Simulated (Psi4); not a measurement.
**BiH3 (SMILES [H][Bi]([H])[H]): CCSD/def2-SV(P) (core potential, sweep point 1)**

Aim: the vertical ionisation energy of BiH3 at CCSD/def2-SV(P) (core potential, sweep point 1), from 2 runs. 

Program for the calculation: Psi4 1.11.

### Step 1. Starting point

The species is BiH3 (4 atoms), meant as a singlet with charge 0. SMILES: `[H][Bi]([H])[H]`. Geometry: a GFN2-xTB relaxation, a rough one for these elements and not checked as a minimum.

Bond lengths: Bi1–H2 1.772 Å, Bi1–H3 1.770 Å, Bi1–H4 1.770 Å. Angles: H2–Bi1–H3 88.7°, H2–Bi1–H4 88.4°, H3–Bi1–H4 88.7°.

### Step 2. A single-point energy at CCSD/def2-SV(P) (core potential, sweep point 1)

job.dat

```
memory 1.6 GB

molecule m {
  Bi    -0.006430     0.007130     0.784890
  H      1.429510    -0.031540    -0.252160
  H     -0.690130     1.249460    -0.274380
  H     -0.732940    -1.225060    -0.258360
  symmetry c1
}

set globals {
  basis def2-SV(P)
  reference rhf
  puream true
  scf_type pk
  num_frozen_docc 4
}

e_tot = energy('ccsd')
```

On the command line:

```sh
psi4 job.dat job.out -n 1
```

job.out, cut to the lines that bear on the results:

```text
[...]
    !!!  WARNING: ECP capability is in beta. Please check occupations closely.  !!!
[...]
  Running in c1 symmetry.
[...]
  Nuclear repulsion =   21.262378620987977
[...]
  Multiplicity = 1
[...]
  Nalpha       = 13
  Nbeta        = 13
[...]
    Number of basis functions: 32
[...]
   @RHF iter   1:  -215.21876649820177   -2.33134e+00   6.39021e-03 ADIIS/DIIS
[...]
   @RHF iter  10:  -215.24502105291984   -9.94760e-13   4.12120e-09 DIIS
[...]
    Orbital Energies [Eh]
    ---------------------
    Doubly Occupied:
       1A     -6.688530     2A     -4.267240     3A     -4.267236
       4A     -4.262318     5A     -1.326693     6A     -1.326669
       7A     -1.318382     8A     -1.318366     9A     -1.313817
      10A     -0.786444    11A     -0.436990    12A     -0.436259
      13A     -0.368081
[...]
  @RHF Final Energy:  -215.24502105291984
   => Energetics <=
    Nuclear Repulsion Energy =             21.2623786209879775
    One-Electron Energy =                -416.7807460095502279
    Two-Electron Energy =                 180.2733463356424011
    Total Energy =                       -215.2450210529198387
[...]
 Multipole Moments:
 ------------------------------------------------------------------------------------
     Multipole            Electronic (a.u.)      Nuclear  (a.u.)        Total (a.u.)
 ------------------------------------------------------------------------------------
 L = 1.  Multiply by 2.5417464519 to convert [e a0] to [Debye]
 Dipole X            :         -0.0480304            0.0426129           -0.0054174
 Dipole Y            :          0.0526932           -0.0472502            0.0054430
 Dipole Z            :          5.6693803           -5.1996240            0.4697563
 Magnitude           :                                                    0.4698191
[...]
      * MP2 total energy                      = -215.356950381302539
[...]
      * CCSD total energy                     = -215.382839501178495
[...]
```

Run time: 3.9 s. Hardware: 1 thread of Intel Xeon Platinum 8488C (Sapphire Rapids), shared host; peak memory 0.19 GiB.

### Step 3. The doublet cation at the same level

job.dat

```
memory 1.6 GB

molecule {
  1 2
  Bi    -0.006430     0.007130     0.784890
  H      1.429510    -0.031540    -0.252160
  H     -0.690130     1.249460    -0.274380
  H     -0.732940    -1.225060    -0.258360
  symmetry c1
}

set {
  basis           def2-SV(P)
  reference       uhf
  puream          true
  scf_type        pk
  num_frozen_docc 4
  maxiter         150
}

energy("ccsd")
```

On the command line:

```sh
psi4 -i job.dat -o job.out -n 1
```

job.out, cut to the lines that bear on the results:

```text
[...]
    !!!  WARNING: ECP capability is in beta. Please check occupations closely.  !!!
[...]
  Running in c1 symmetry.
[...]
  Nuclear repulsion =   21.262378620987977
[...]
  Multiplicity = 2
[...]
  Nalpha       = 13
  Nbeta        = 12
[...]
    Number of basis functions: 32
[...]
   @UHF iter   1:  -214.87271353786369   -1.98529e+00   5.07724e-03 ADIIS/DIIS
[...]
   @UHF iter  15:  -214.90039794764687   -6.22435e-12   8.51557e-09 DIIS
[...]
   @S^2 Observed:                7.747576403E-01
[...]
    Orbital Energies [Eh]
    ---------------------
    Alpha Occupied:
       1A     -6.981974     2A     -4.564980     3A     -4.555662
       4A     -4.555653     5A     -1.620596     6A     -1.620478
       7A     -1.615725     8A     -1.606798     9A     -1.606733
      10A     -1.072235    11A     -0.706781    12A     -0.705596
      13A     -0.675831
    Alpha Virtual:
      14A     -0.133423    15A     -0.133020    16A     -0.077460
      17A      0.153571    18A      0.170767    19A      0.170995
      20A      0.209170    21A      0.227988    22A      0.228078
      23A      0.299705    24A      0.352827    25A      0.352967
[...]
  @UHF Final Energy:  -214.90039794764687
   => Energetics <=
    Nuclear Repulsion Energy =             21.2623786209879775
    One-Electron Energy =                -409.4153792379357242
    Two-Electron Energy =                 173.2526026693008703
    Total Energy =                       -214.9003979476468658
  UHF NO Occupations:
  HONO-2 :   11  A 1.9954875
  HONO-1 :   12  A 1.9953518
[...]
 Multipole Moments:
 ------------------------------------------------------------------------------------
     Multipole            Electronic (a.u.)      Nuclear  (a.u.)        Total (a.u.)
 ------------------------------------------------------------------------------------
 L = 1.  Multiply by 2.5417464519 to convert [e a0] to [Debye]
 Dipole X            :         -0.0444361            0.0426129           -0.0018232
 Dipole Y            :          0.0505183           -0.0472502            0.0032681
 Dipole Z            :          5.3187133           -5.1996240            0.1190893
 Magnitude           :                                                    0.1191481
[...]
      * MP2 total energy                      = -214.996019142082957
[...]
      * CCSD total energy                     = -215.023927388264582
[...]
```

Wall time 5.1 s (1 thread of Intel Xeon Platinum 8488C (Sapphire Rapids), shared host); peak memory 0.19 GiB.

### Step 4. Summary of results

Level: CCSD/def2-SV(P) (core potential, sweep point 1), 4 core orbitals frozen.

| quantity | value |
| --- | --- |
| singlet BiH3: total energy | -215.38284 Eh |
| singlet BiH3: HOMO energy (Hartree–Fock orbitals) | -10.02 eV |
| singlet BiH3: LUMO energy (Hartree–Fock orbitals) | 2.89 eV |
| singlet BiH3: HOMO–LUMO gap (Hartree–Fock orbitals) | 12.90 eV |
| singlet BiH3: correlation energy (4 core orbitals frozen) | -137.8 mEh |
| singlet BiH3: T1 diagnostic | 0.013 |
| doublet cation: total energy | -215.02393 Eh |
| doublet cation: HOMO energy (Hartree–Fock orbitals) (highest over α and β) | -17.93 eV |
| doublet cation: LUMO energy (Hartree–Fock orbitals) (lowest over α and β) | -8.78 eV |
| doublet cation: correlation energy (4 core orbitals frozen) | -123.5 mEh |
| doublet cation: ⟨S²⟩ of the reference determinant | 0.775 |
| doublet cation: T1 diagnostic | 0.020 |
| vertical ionisation energy (to the doublet cation) | 9.766 eV |

What this shows: Removing an electron at fixed nuclei costs 9.77 eV (225 kcal/mol).
